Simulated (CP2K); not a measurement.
# GaH2ClO (SMILES [OH][GaH][Cl]) at PM6

Aim: the vertical electron affinity of GaH2ClO at PM6, from 2 runs. 

The results are computed with CP2K 2026.2.

3 further runs of the same task are left out: 3 set aside as unsound or not needed.

### 1 The molecule

GaH2ClO: 5 atoms, total charge 0, spin state singlet. As SMILES, `[OH][GaH][Cl]`. The shape is that of a PBE0-D4/def2-TZVP optimisation. This is one conformer, not always the lowest.

Bond lengths: O1–Ga2 1.772 Å, Ga2–Cl3 2.145 Å, O1–H4 0.960 Å, Ga2–H5 1.541 Å. Angles: O1–Ga2–Cl3 115.0°, O1–Ga2–H5 122.5°, Cl3–Ga2–H5 122.5°, Ga2–O1–H4 113.5°.

### 2 Energy and gradient at PM6

run.inp reads:

```
&GLOBAL
    PROJECT_NAME run
    RUN_TYPE ENERGY_FORCE
    PRINT_LEVEL MEDIUM
&END GLOBAL

&FORCE_EVAL
    METHOD Quickstep
    &DFT
        &QS
            METHOD PM6
            EPS_DEFAULT 1.0E-10
            &SE
                &COULOMB
                    CUTOFF [angstrom] 50
                    RC_RANGE [angstrom] 0
                &END COULOMB
                &EXCHANGE
                    CUTOFF [angstrom] 50
                    RC_RANGE [angstrom] 0
                &END EXCHANGE
            &END SE
        &END QS
        &POISSON
            PERIODIC NONE
            POISSON_SOLVER ANALYTIC
        &END POISSON
        &SCF
            SCF_GUESS ATOMIC
            EPS_SCF 1.0E-06
            MAX_SCF 150
            ADDED_MOS 8
            &DIAGONALIZATION
                ALGORITHM STANDARD
            &END DIAGONALIZATION
            &MIXING
                METHOD DIRECT_P_MIXING
                ALPHA 0.4
            &END MIXING
        &END SCF
        &PRINT
            &MOMENTS
                PERIODIC F
                REFERENCE COM
                MAX_MOMENT 1
            &END MOMENTS
            &MO ON
                ENERGIES T
                OCCUPATION_NUMBERS T
                NDIGITS 6
                &EACH
                    QS_SCF 0
                &END EACH
                ADD_LAST NUMERIC
            &END MO
            &HIRSHFELD OFF
            &END HIRSHFELD
        &END PRINT
    &END DFT
    &SUBSYS
        &CELL
            ABC 19.1 19.2 17.1
            PERIODIC NONE
        &END CELL
        &COORD
            O     -1.152400     0.516000    -0.496900
            Ga     0.470000     0.208100     0.146200
            Cl     0.927500    -1.856600     0.504600
            H     -1.672300    -0.281800    -0.622300
            H      1.477200     1.340600     0.426900
        &END COORD
        &TOPOLOGY
            &CENTER_COORDINATES
            &END CENTER_COORDINATES
        &END TOPOLOGY
    &END SUBSYS
    &PRINT
        &FORCES ON
        &END FORCES
    &END PRINT
&END FORCE_EVAL
```

On the command line:

```sh
$ OMP_NUM_THREADS=1 cp2k.psmp run.inp > run.out
```

The log of the run:

```text
CP2K| version string:                                       CP2K version 2026.2
 CP2K| Input file name                                                   run.inp

 GLOBAL| Basis set file name                                           BASIS_SET
 GLOBAL| Potential file name                                           POTENTIAL
 GLOBAL| Coordinate file name                                      __STD_INPUT__
 GLOBAL| Method name                                                        CP2K
 GLOBAL| Project name                                                        run
 GLOBAL| Run type                                                   ENERGY_FORCE
 GLOBAL| FFT library                                                       FFTW3
 GLOBAL| Diagonalization library                                       ScaLAPACK
 GLOBAL| Global print level                                               MEDIUM
 GLOBAL| Total number of message passing processes                             1
 GLOBAL| Number of threads for this process                                    1
 GLOBAL| CPU model name           Intel(R) Xeon(R) Platinum 8259CL CPU @ 2.50GHz

 CELL| Volume [angstrom^3]:                                          6270.912000
 CELL| Vector a [angstrom]:      19.100     0.000     0.000   |a| =    19.100000
 CELL| Vector b [angstrom]:       0.000    19.200     0.000   |b| =    19.200000
 CELL| Vector c [angstrom]:       0.000     0.000    17.100   |c| =    17.100000
 CELL| Angle (b,c), alpha [degree]:                                    90.000000
 CELL| Angle (a,c), beta  [degree]:                                    90.000000
 CELL| Angle (a,b), gamma [degree]:                                    90.000000
 CELL| Numerically orthorhombic:                                             YES
 CELL| Periodicity                                                          NONE

 GENERATE|  Preliminary Number of Bonds generated:                             0
 GENERATE|  Achieved consistency in connectivity generation.

                                   2008 - 2015

 SEMIEMPIRICAL|                             Coulomb Integral cutoff/taper values
 SEMIEMPIRICAL| Cutoff [a.u.]                                             94.486
 SEMIEMPIRICAL| Taper  [a.u.]                                             94.486
 SEMIEMPIRICAL| Range  [a.u.]                                              0.000

 SEMIEMPIRICAL|                            Exchange Integral cutoff/taper values
 SEMIEMPIRICAL| Cutoff [a.u.]                                             94.486
 SEMIEMPIRICAL| Taper  [a.u.]                                             94.486
 SEMIEMPIRICAL| Range  [a.u.]                                              0.000

 ATOMIC KIND INFORMATION

  1. Atomic kind: O                                     Number of atoms:       1

     Orbital Basis Set                                             Oxygen_STO-6G

       Number of orbital shell sets:                                           2
       Number of orbital shells:                                               2
       Number of primitive Cartesian functions:                               12
       Number of Cartesian basis functions:                                    4
       Number of spherical basis functions:                                    4
       Norm type:                                                              2

     AE Potential information for                                         Oxygen
       Gaussian exponent of the core charge distribution:               3.753049
       Electronic configuration (s p d ...):                       2   4   0   0

  2. Atomic kind: Ga                                    Number of atoms:       1

     Orbital Basis Set                                            Gallium_STO-6G

       Number of orbital shell sets:                                           2
       Number of orbital shells:                                               2
       Number of primitive Cartesian functions:                               12
       Number of Cartesian basis functions:                                    4
       Number of spherical basis functions:                                    4
       Norm type:                                                              2

     AE Potential information for                                        Gallium
       Gaussian exponent of the core charge distribution:               1.259763
       Electronic configuration (s p d ...):                       2   1   0   0

  3. Atomic kind: Cl                                    Number of atoms:       1

     Orbital Basis Set                                           Chlorine_STO-6G

       Number of orbital shell sets:                                           3
       Number of orbital shells:                                               3
       Number of primitive Cartesian functions:                               18
       Number of Cartesian basis functions:                                   10
       Number of spherical basis functions:                                    9
       Norm type:                                                              2

     AE Potential information for                                       Chlorine
       Gaussian exponent of the core charge distribution:               2.040608
       Electronic configuration (s p d ...):                       2   5   0   0

  4. Atomic kind: H                                     Number of atoms:       2

     Orbital Basis Set                                           Hydrogen_STO-6G

       Number of orbital shell sets:                                           1
       Number of orbital shells:                                               1
       Number of primitive Cartesian functions:                                6
       Number of Cartesian basis functions:                                    1
       Number of spherical basis functions:                                    1
       Norm type:                                                              2

     AE Potential information for                                       Hydrogen
       Gaussian exponent of the core charge distribution:              12.500000
       Electronic configuration (s p d ...):                       1   0   0   0

 MOLECULE KIND INFORMATION

 All atoms are their own molecule, skipping detailed information

 TOTAL NUMBERS AND MAXIMUM NUMBERS

  Total number of            - Atomic kinds:                                   4
                             - Atoms:                                          5
                             - Shell sets:                                     9
                             - Shells:                                         9
                             - Primitive Cartesian functions:                 54
                             - Cartesian basis functions:                     20
                             - Spherical basis functions:                     19

  Maximum angular momentum of the orbital basis functions:                     2

 MODULE QUICKSTEP: ATOMIC COORDINATES IN ANGSTROM

   Atom Kind Element         X             Y             Z       Z(eff)     Mass
      1    1 O     8      8.495150     10.374000      8.111950   6.0000  15.9994
      2    2 Ga   31     10.117550     10.066100      8.755050   3.0000  69.7230
      3    3 Cl   17     10.575050      8.001400      9.113450   7.0000  35.4530
      4    4 H     1      7.975250      9.576200      7.986550   1.0000   1.0079
      5    4 H     1     11.124750     11.198600      9.035750   1.0000   1.0079

 SCF PARAMETERS         Density guess:                                    ATOMIC
                        --------------------------------------------------------
                        max_scf:                                             150
                        max_scf_history:                                       0
                        max_diis:                                              4
                        --------------------------------------------------------
                        eps_scf:                                        1.00E-06
                        eps_scf_history:                                0.00E+00
                        eps_diis:                                       1.00E-01
                        eps_eigval:                                     1.00E-05
                        --------------------------------------------------------
                        level_shift [a.u.]:                             0.000000
                        added MOs                                         8    0
                        --------------------------------------------------------
                        Mixing method:                           DIRECT_P_MIXING
                        --------------------------------------------------------
                        No outer SCF

 PW_GRID| Information for grid number                                          1
 PW_GRID| Cutoff [a.u.]                                                      1.0
 PW_GRID| spherical cutoff:                                                   NO
 PW_GRID|   Bounds   1             -9       8                Points:          18
 PW_GRID|   Bounds   2             -9       8                Points:          18
 PW_GRID|   Bounds   3             -7       7                Points:          15
 PW_GRID| Volume element (a.u.^3)   8.707         Volume (a.u.^3)     42318.2123
 PW_GRID| Grid span                                                    FULLSPACE

 POISSON| Solver                                                        ANALYTIC
 POISSON| Periodicity                                                       NONE

 Extrapolation method: initial_guess

 Number of electrons:                                                         18
 Number of occupied orbitals:                                                  9
 Number of molecular orbitals:                                                17

 Number of orbital functions:                                                 19
 Number of independent orbital functions:                                     19

 SCF WAVEFUNCTION OPTIMIZATION

  Step     Update method      Time    Convergence         Total energy    Change
  ------------------------------------------------------------------------------
     1 P_Mix/Diag. 0.40E+00    0.0     0.75378175       -20.4342587547 -2.04E+01
     2 P_Mix/Diag. 0.40E+00    0.0     0.42820841       -21.4242719013 -9.90E-01
     3 P_Mix/Diag. 0.40E+00    0.0     0.26214100       -22.1140729092 -6.90E-01
     4 P_Mix/Diag. 0.40E+00    0.0     0.16799849       -22.5671244097 -4.53E-01
     5 P_Mix/Diag. 0.40E+00    0.0     0.10861689       -22.8549847857 -2.88E-01
     6 P_Mix/Diag. 0.40E+00    0.0     0.07203449       -23.0343940293 -1.79E-01
     7 DIIS/Diag.  0.74E-02    0.0     0.10934030       -23.1449349741 -1.11E-01
     8 P_Mix/Diag. 0.40E+00    0.0     0.00198699       -23.3175780241 -1.73E-01
     9 DIIS/Diag.  0.24E-03    0.0     0.00211556       -23.3175809428 -2.92E-06
    10 DIIS/Diag.  0.35E-03    0.0     0.00042638       -23.3175888848 -7.94E-06
    11 DIIS/Diag.  0.50E-03    0.0     0.00047142       -23.3175880326  8.52E-07
    12 DIIS/Diag.  0.58E-03    0.0     0.00011888       -23.3175871170  9.16E-07
    13 DIIS/Diag.  0.62E-03    0.0     0.00252069       -23.3175867639  3.53E-07
    14 DIIS/Diag.  0.30E-04    0.0     0.00007051       -23.3175902195 -3.46E-06
    15 DIIS/Diag.  0.11E-04    0.0     0.00004674       -23.3175902294 -9.87E-09
    16 DIIS/Diag.  0.12E-05    0.0     0.00000354       -23.3175902309 -1.50E-09
    17 DIIS/Diag.  0.52E-06    0.0     0.00000224       -23.3175902309 -1.53E-11
    18 DIIS/Diag.  0.42E-07    0.0     0.00000013       -23.3175902309 -2.88E-12

  *** SCF run converged in    18 steps ***

  Core-core repulsion energy [eV]:                            613.47406988913872
  Core Hamiltonian energy [eV]:                             -1035.63272766504383
  Two-electron integral energy [eV]:                         -424.69048121426187
  Electronic energy [eV]:                                   -1247.97796827217462

  Total energy [eV]:                                         -634.50389838303590

  Atomic reference energy [eV]:                               630.91170071476836
  Heat of formation [kcal/mol]:                               -82.83805271396272

 MO| EIGENVALUES AND OCCUPATION NUMBERS
 MO|
 MO|  Index      Eigenvalue [a.u.]        Eigenvalue [eV]             Occupation
 MO|      1              -1.090201             -29.665881               2.000000
 MO|      2              -0.967065             -26.315164               2.000000
 MO|      3              -0.721767             -19.640281               2.000000
 MO|      4              -0.623245             -16.959354               2.000000
 MO|      5              -0.520518             -14.164004               2.000000
 MO|      6              -0.475495             -12.938864               2.000000
 MO|      7              -0.470556             -12.804485               2.000000
 MO|      8              -0.425690             -11.583623               2.000000
 MO|      9              -0.419716             -11.421055               2.000000
 MO|     10              -0.022943              -0.624309               0.000000
 MO|     11              -0.022643              -0.616141               0.000000
 MO|     12               0.050682               1.379117               0.000000
 MO|     13               0.127337               3.465024               0.000000
 MO|     14               0.187359               5.098308               0.000000
 MO|     15               3.277215              89.177553               0.000000
 MO|     16               3.281139              89.284339               0.000000
 MO|     17               3.281880              89.304507               0.000000
 MO| Sum:                                                              18.000000
 MO| E(Fermi):           -0.419716 a.u.        -11.421055 eV
 MO| Band gap:            0.396773 a.u.         10.796746 eV

 POPULATION ANALYSIS

  # Atom   Element   Kind        Atomic population                    Net charge
       1      O         1                 6.526898                     -0.526898
       2      Ga        2                 2.788026                      0.211974
       3      Cl        3                 7.200712                     -0.200712
       4      H         4                 0.675818                      0.324182
       5      H         4                 0.808547                      0.191453
 # Total charge                          18.000000                      0.000000

 SE_DIPOLE| Dipole type                                             non-periodic
 SE_DIPOLE| Moment [a.u.]          -0.16485757      -0.24742255      -0.04070518
 SE_DIPOLE| Moment [Debye]         -0.41902611      -0.62888533      -0.10346223
 SE_DIPOLE| Derivative [a.u.]       0.00000000       0.00000000       0.00000000

 ENERGY| Total FORCE_EVAL ( QS ) energy [hartree]            -23.317590230904756

 FORCES| Atomic forces [hartree/bohr]
 FORCES|   Atom     x               y               z               |f|
 FORCES|      1 -3.43854328E-03 -3.73458845E-03 -9.62542290E-04   5.16693511E-03
 FORCES|      2  4.02066949E-02  1.70701334E-02  1.37218281E-02   4.57848920E-02
 FORCES|      3 -5.27827904E-03  5.03222778E-03 -2.45155936E-03   7.69374352E-03
 FORCES|      4 -1.26709023E-02 -1.54727014E-03 -4.67267676E-03   1.35933704E-02
 FORCES|      5 -1.88189703E-02 -1.68205026E-02 -5.63504967E-03   2.58618780E-02
 FORCES| Sum     3.88578059E-16  1.94289029E-16  2.08166817E-17
 FORCES| Total atomic force                                       4.34941914E-16

 MEMORY| Estimated peak process memory [MiB]                                 188

 -------------------------------------------------------------------------------
 ----                             MULTIGRID INFO                            ----
 -------------------------------------------------------------------------------
 total grid count     :          2352              cutoff [a.u.]            1.00

 -------------------------------------------------------------------------------
 -                                                                             -
 -                                T I M I N G                                  -
 -                                                                             -
 -------------------------------------------------------------------------------
 SUBROUTINE                       CALLS  ASD         SELF TIME        TOTAL TIME
                                MAXIMUM       AVERAGE  MAXIMUM  AVERAGE  MAXIMUM
 CP2K                                 1  1.0    0.008    0.008    0.088    0.088
 qs_forces                            1  2.0    0.000    0.000    0.068    0.068
 qs_energies                          1  3.0    0.000    0.000    0.064    0.064
 scf_env_do_scf                       1  4.0    0.000    0.000    0.061    0.061
 scf_env_do_scf_inner_loop           18  5.0    0.002    0.002    0.061    0.061
 qs_scf_new_mos                      18  6.0    0.000    0.000    0.045    0.045
 calculate_dm_sparse                 18  7.0    0.000    0.000    0.026    0.026
 cp_dbcsr_plus_fm_fm_t               18  8.0    0.000    0.000    0.026    0.026
 dbcsr_multiply_generic              18  9.0    0.001    0.001    0.018    0.018
 rebuild_ks_matrix                   19  6.8    0.000    0.000    0.012    0.012
 build_se_fock_matrix                19  7.8    0.000    0.000    0.012    0.012
 qs_ks_update_qs_env                 18  6.0    0.000    0.000    0.011    0.011
 make_m2s                            36 10.0    0.001    0.001    0.010    0.010
 qs_init_subsys                       1  2.0    0.001    0.001    0.010    0.010
 build_fock_matrix_coulomb           19  8.8    0.002    0.002    0.009    0.009
 -------------------------------------------------------------------------------

 -------------------------------------------------------------------------------
```

Wall time 1.2 s (1 thread of Intel Xeon Platinum 8259CL at 2.50GHz (Skylake/Cascade Lake), shared host); peak memory 0.19 GiB.

[end of part 1 of 2]
